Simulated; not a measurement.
# CH₆AlB with the probe K+: a probe moved round a molecule

A grid of calculations on CH₆AlB (SMILES C[BH][AlH2]) with the probe K+, to see where the energy is lowest and how it rises around there.

Program: an electronic-structure code. Level of theory: RKS SPW92 (LDA)/def2-TZVP. These are calculated values, not measurements.

**1. The starting structure**

SMILES `C[BH][AlH2]`, 9 atoms, charge 0, spin multiplicity 1.

Atoms are counted from 1 here; the program's logs count them from 0.

Bond lengths: C1–B2 1.566 Å, C1–H4 1.123 Å, C1–H5 1.110 Å, C1–H6 1.107 Å, B2–Al3 2.129 Å, B2–H7 1.229 Å, Al3–H8 1.614 Å, Al3–H9 1.613 Å. Angles: B2–C1–H4 101.5°, B2–C1–H5 114.7°, B2–C1–H6 118.0°, H4–C1–H5 104.6°, H4–C1–H6 106.2°, H5–C1–H6 110.1°, C1–B2–Al3 127.6°, C1–B2–H7 115.2°, Al3–B2–H7 117.1°, B2–Al3–H8 122.3°, B2–Al3–H9 121.7°, H8–Al3–H9 115.9°.

Coordinates:

```
C    -0.7636    1.0024   -0.7503
B     0.4456    0.0629   -0.4223
Al    0.6901   -1.1944    1.2782
H    -1.3650    0.3578   -1.4452
H    -0.5053    1.8985   -1.3524
H    -1.4441    1.2821    0.0773
H     1.3141    0.0048   -1.2899
H     0.0967   -2.6944    1.3350
H     1.5314   -0.7198    2.5697
```

This geometry comes from a loose relaxation at PBE in a small basis, which is not shown.

**2. Geometry optimisation**

input.yaml

```yaml
crystal:
  periodic: [false, false, false]
  atoms:
    - { symbol: C, position_ang: [-0.763562, 1.002382, -0.750306] }
    - { symbol: B, position_ang: [0.445588, 0.062937, -0.422303] }
    - { symbol: Al, position_ang: [0.690078, -1.194383, 1.278161] }
    - { symbol: H, position_ang: [-1.364964, 0.357816, -1.445229] }
    - { symbol: H, position_ang: [-0.505253, 1.898532, -1.352412] }
    - { symbol: H, position_ang: [-1.444102, 1.282149, 0.077282] }
    - { symbol: H, position_ang: [1.314054, 0.004762, -1.289901] }
    - { symbol: H, position_ang: [0.096726, -2.694432, 1.335039] }
    - { symbol: H, position_ang: [1.531416, -0.719762, 2.569679] }
basis:
  gaussian: { orbitals: def2-TZVP }
hamiltonian:
  xc: lda
output:
  forces: true
relax:
  f_tol: 0.003
  max_steps: 120
```

Run with:

```sh
> dft run input.yaml --threads 1 --pin off --max-ram 2560MiB --backend cpu --events-out ev --progress --plain --runs-dir out
```

What it wrote:

```text
Warning: RAYON_NUM_THREADS=1 ignored (pool sized by the plan → 1); use --threads N
The last accepted step is kept in <dir> (removed where the run ends without a failure and the disk answers)
Engine: dft, x86_64-unknown-linux-gnu
Functional definition: SPW92
  exchange = slater_x
  correlation = pw_c
872 factors; their error is unknown
mean field evaluation 1: about -8349.1367 eV, gradient 6.4e1 eV
mean field evaluation 2: about -8309.8335 eV, gradient 1.1e2 eV
mean field evaluation 4: about -8358.7281 eV, gradient 1.2e1 eV
mean field evaluation 8: about -8359.3209 eV, gradient 1.8e-1 eV
mean field evaluation 16: about -8359.3028 eV, gradient 2.8e-4 eV
mean field -8359.30281915 eV, -307.1987124647 hartree, gradient 3.0e-5 eV, S^2 0.000000; 0 other end points of the search recorded, 0 dependent functions left out
the calculation of the forces begins
reference -8359.30286510 eV, -307.1987141533 hartree; 15, 15 occupied and 120, 120 virtual orbitals, 872 factors
relax step   1: F+E_penalty+E_count = -8359.30281915 eV  Δ(F+E_penalty+E_count) = +0.000e0 eV  max|allowed force component| = 2.687e-1 eV/Å  Δτ_max = 0.0000 Å  (28 SCF iters, accepted)
these checks for a lower state are left out or cut short: starts, cluster_reference, orbital_swaps, neighbouring_geometries, increment
872 factors; their error is unknown
mean field -8359.31751866 eV, -307.1992526620 hartree, gradient 1.2e-5 eV, S^2 0.000000; 0 other end points of the search recorded, 0 dependent functions left out
the calculation of the forces begins
reference -8359.31756446 eV, -307.1992543451 hartree; 15, 15 occupied and 120, 120 virtual orbitals, 872 factors
relax step   2: F+E_penalty+E_count = -8359.31751866 eV  Δ(F+E_penalty+E_count) = -1.470e-2 eV  max|allowed force component| = 1.397e-1 eV/Å  Δτ_max = 0.0288 Å  (29 SCF iters, accepted)
these checks for a lower state are left out or cut short: starts, cluster_reference, orbital_swaps, neighbouring_geometries, increment
872 factors; their error is unknown
mean field evaluation 32: about -8359.3193 eV, gradient 1.2e-5 eV
mean field -8359.31925927 eV, -307.1993166280 hartree, gradient 1.2e-5 eV, S^2 0.000000; 0 other end points of the search recorded, 0 dependent functions left out
the calculation of the forces begins
reference -8359.31930500 eV, -307.1993183087 hartree; 15, 15 occupied and 120, 120 virtual orbitals, 872 factors
relax step   3: F+E_penalty+E_count = -8359.31925927 eV  Δ(F+E_penalty+E_count) = -1.741e-3 eV  max|allowed force component| = 2.859e-2 eV/Å  Δτ_max = 0.0088 Å  (29 SCF iters, accepted)
these checks for a lower state are left out or cut short: starts, cluster_reference, orbital_swaps, neighbouring_geometries, increment
872 factors; their error is unknown
mean field -8359.31938594 eV, -307.1993212830 hartree, gradient 1.1e-5 eV, S^2 0.000000; 0 other end points of the search recorded, 0 dependent functions left out
the calculation of the forces begins
reference -8359.31943165 eV, -307.1993229631 hartree; 15, 15 occupied and 120, 120 virtual orbitals, 872 factors
relax step   4: F+E_penalty+E_count = -8359.31938594 eV  Δ(F+E_penalty+E_count) = -1.267e-4 eV  max|allowed force component| = 2.401e-2 eV/Å  Δτ_max = 0.0061 Å  (30 SCF iters, accepted)
these checks for a lower state are left out or cut short: starts, cluster_reference, orbital_swaps, neighbouring_geometries, increment
872 factors; their error is unknown
mean field -8359.31942362 eV, -307.1993226680 hartree, gradient 1.1e-5 eV, S^2 0.000000; 0 other end points of the search recorded, 0 dependent functions left out
the calculation of the forces begins
reference -8359.31946932 eV, -307.1993243472 hartree; 15, 15 occupied and 120, 120 virtual orbitals, 872 factors
relax step   5: F+E_penalty+E_count = -8359.31942362 eV  Δ(F+E_penalty+E_count) = -3.769e-5 eV  max|allowed force component| = 2.453e-2 eV/Å  Δτ_max = 0.0131 Å  (29 SCF iters, accepted)
these checks for a lower state are left out or cut short: starts, cluster_reference, orbital_swaps, neighbouring_geometries, increment
872 factors; their error is unknown
mean field -8359.31953134 eV, -307.1993266264 hartree, gradient 1.1e-5 eV, S^2 0.000000; 0 other end points of the search recorded, 0 dependent functions left out
the calculation of the forces begins
reference -8359.31957704 eV, -307.1993283060 hartree; 15, 15 occupied and 120, 120 virtual orbitals, 872 factors
relax step   6: F+E_penalty+E_count = -8359.31953134 eV  Δ(F+E_penalty+E_count) = -1.077e-4 eV  max|allowed force component| = 4.280e-3 eV/Å  Δτ_max = 0.0061 Å  (29 SCF iters, accepted)
these checks for a lower state are left out or cut short: starts, cluster_reference, orbital_swaps, neighbouring_geometries, increment
872 factors; their error is unknown
mean field -8359.31955034 eV, -307.1993273247 hartree, gradient 1.1e-5 eV, S^2 0.000000; 0 other end points of the search recorded, 0 dependent functions left out
the calculation of the forces begins
reference -8359.31959604 eV, -307.1993290040 hartree; 15, 15 occupied and 120, 120 virtual orbitals, 872 factors
relax step   7: F+E_penalty+E_count = -8359.31955034 eV  Δ(F+E_penalty+E_count) = -1.900e-5 eV  max|allowed force component| = 6.880e-3 eV/Å  Δτ_max = 0.0107 Å  (29 SCF iters, accepted)
these checks for a lower state are left out or cut short: starts, cluster_reference, orbital_swaps, neighbouring_geometries, increment
872 factors; their error is unknown
mean field evaluation 64: about -8359.3187 eV, gradient 2.8e-1 eV
mean field -8359.31880434 eV, -307.1992999097 hartree, gradient 1.1e-5 eV, S^2 0.000000; 0 other end points of the search recorded, 0 dependent functions left out
the calculation of the forces begins
reference -8359.31885002 eV, -307.1993015885 hartree; 15, 15 occupied and 120, 120 virtual orbitals, 872 factors
relax step   8: F+E_penalty+E_count = -8359.31880434 eV  Δ(F+E_penalty+E_count) = +7.460e-4 eV  max|allowed force component| = 1.194e-1 eV/Å  Δτ_max = 0.0065 Å  (29 SCF iters, rejected (line search))
these checks for a lower state are left out or cut short: starts, cluster_reference, orbital_swaps, neighbouring_geometries, increment
872 factors; their error is unknown
mean field -8359.31956169 eV, -307.1993277419 hartree, gradient 1.1e-5 eV, S^2 0.000000; 0 other end points of the search recorded, 0 dependent functions left out
the calculation of the forces begins
reference -8359.31960739 eV, -307.1993294211 hartree; 15, 15 occupied and 120, 120 virtual orbitals, 872 factors
relax step   9: F+E_penalty+E_count = -8359.31956169 eV  Δ(F+E_penalty+E_count) = -1.135e-5 eV  max|allowed force component| = 1.924e-3 eV/Å  Δτ_max = 0.0033 Å  (22 SCF iters, accepted)
these checks for a lower state are left out or cut short: starts, cluster_reference, orbital_swaps, neighbouring_geometries, increment
872 factors; their error is unknown
mean field -8359.31956358 eV, -307.1993278111 hartree, gradient 1.1e-5 eV, S^2 0.000000; 0 other end points of the search recorded, 0 dependent functions left out
the calculation of the forces begins
reference -8359.31960927 eV, -307.1993294902 hartree; 15, 15 occupied and 120, 120 virtual orbitals, 872 factors
relax step  10: F+E_penalty+E_count = -8359.31956358 eV  Δ(F+E_penalty+E_count) = -1.884e-6 eV  max|allowed force component| = 5.712e-3 eV/Å  Δτ_max = 0.0060 Å  (30 SCF iters, accepted)
these checks for a lower state are left out or cut short: starts, cluster_reference, orbital_swaps, neighbouring_geometries, increment
872 factors; their error is unknown
mean field -8359.31956661 eV, -307.1993279225 hartree, gradient 1.1e-5 eV, S^2 0.000000; 0 other end points of the search recorded, 0 dependent functions left out
the calculation of the forces begins
reference -8359.31961230 eV, -307.1993296018 hartree; 15, 15 occupied and 120, 120 virtual orbitals, 872 factors
relax step  11: F+E_penalty+E_count = -8359.31956661 eV  Δ(F+E_penalty+E_count) = -3.032e-6 eV  max|allowed force component| = 3.643e-3 eV/Å  Δτ_max = 0.0035 Å  (30 SCF iters, accepted)
these checks for a lower state are left out or cut short: starts, cluster_reference, orbital_swaps, neighbouring_geometries, increment
872 factors; their error is unknown
mean field -8359.31956968 eV, -307.1993280354 hartree, gradient 2.4e-5 eV, S^2 0.000000; 0 other end points of the search recorded, 0 dependent functions left out
the calculation of the forces begins
reference -8359.31961537 eV, -307.1993297146 hartree; 15, 15 occupied and 120, 120 virtual orbitals, 872 factors
relax step  12: F+E_penalty+E_count = -8359.31956968 eV  Δ(F+E_penalty+E_count) = -3.071e-6 eV  max|allowed force component| = 7.742e-4 eV/Å  Δτ_max = 0.0027 Å  (21 SCF iters, accepted)
872 factors; their error is unknown
mean field evaluation 96: about -8359.3196 eV, gradient 2.4e-5 eV
mean field -8359.31956968 eV, -307.1993280354 hartree, gradient 2.4e-5 eV, S^2 0.000000; 1 other end points of the search recorded, 0 dependent functions left out
the calculation of the forces begins
reference -8359.31961537 eV, -307.1993297146 hartree; 15, 15 occupied and 120, 120 virtual orbitals, 872 factors
Total energy: -8359.31961537 eV, -307.1993297146 hartree
Atom 0 at    -0.750075     0.998255    -0.737374 Å, force     0.000526    -0.000465    -0.000304 eV/Å
Atom 1 at     0.433568     0.071654    -0.406073 Å, force    -0.000608    -0.000503    -0.000438 eV/Å
Atom 2 at     0.679892    -1.182199     1.262540 Å, force     0.000305     0.000182     0.000774 eV/Å
Atom 3 at    -1.336456     0.335099    -1.420297 Å, force     0.000545     0.000030     0.000420 eV/Å
Atom 4 at    -0.504582     1.875552    -1.358886 Å, force    -0.000364     0.000125     0.000167 eV/Å
Atom 5 at    -1.437106     1.281869     0.073208 Å, force     0.000019     0.000201     0.000127 eV/Å
Atom 6 at     1.296370     0.008155    -1.262942 Å, force     0.000024     0.000260     0.000074 eV/Å
Atom 7 at     0.086540    -2.673932     1.308792 Å, force    -0.000359    -0.000144    -0.000462 eV/Å
Atom 8 at     1.531831    -0.714453     2.541043 Å, force    -0.000088     0.000314    -0.000358 eV/Å
Dipole moment:    -0.167820     0.171025    -0.181179 e Å
```

It took 26 s on 1 thread of AMD EPYC 7R43 (Zen 3), shared host; peak memory 0.22 GiB.

Relaxation path:

| step | energy from step 1 (eV) | largest force component (eV/Å) |
| --- | --- | --- |
| 1 | 0.0000 | 0.2687 |
| 2 | -0.0147 | 0.1397 |
| 3 | -0.0164 | 0.0286 |
| 4 | -0.0166 | 0.0240 |
| 5 | -0.0166 | 0.0245 |
| 6 | -0.0167 | 0.0043 |
| 7 | -0.0167 | 0.0069 |
| 8 | -0.0160 | 0.1194 |
| 9 | -0.0167 | 0.0019 |
| 10 | -0.0167 | 0.0057 |
| 11 | -0.0167 | 0.0036 |
| 12 | -0.0168 | 0.0008 |

Close pairs (by a distance rule), those that changed most:

```
  bond  before (Å)  after (Å)  change (Å)
B2–Al3       2.129      2.102      -0.027
 C1–B2       1.566      1.539      -0.027
 B2–H7       1.229      1.218      -0.011
Al3–H8       1.614      1.606      -0.008
 C1–H6       1.107      1.100      -0.008
 C1–H5       1.110      1.103      -0.007
Al3–H9       1.613      1.606      -0.007
 C1–H4       1.123      1.118      -0.004
```

[end of part 1 of 2]
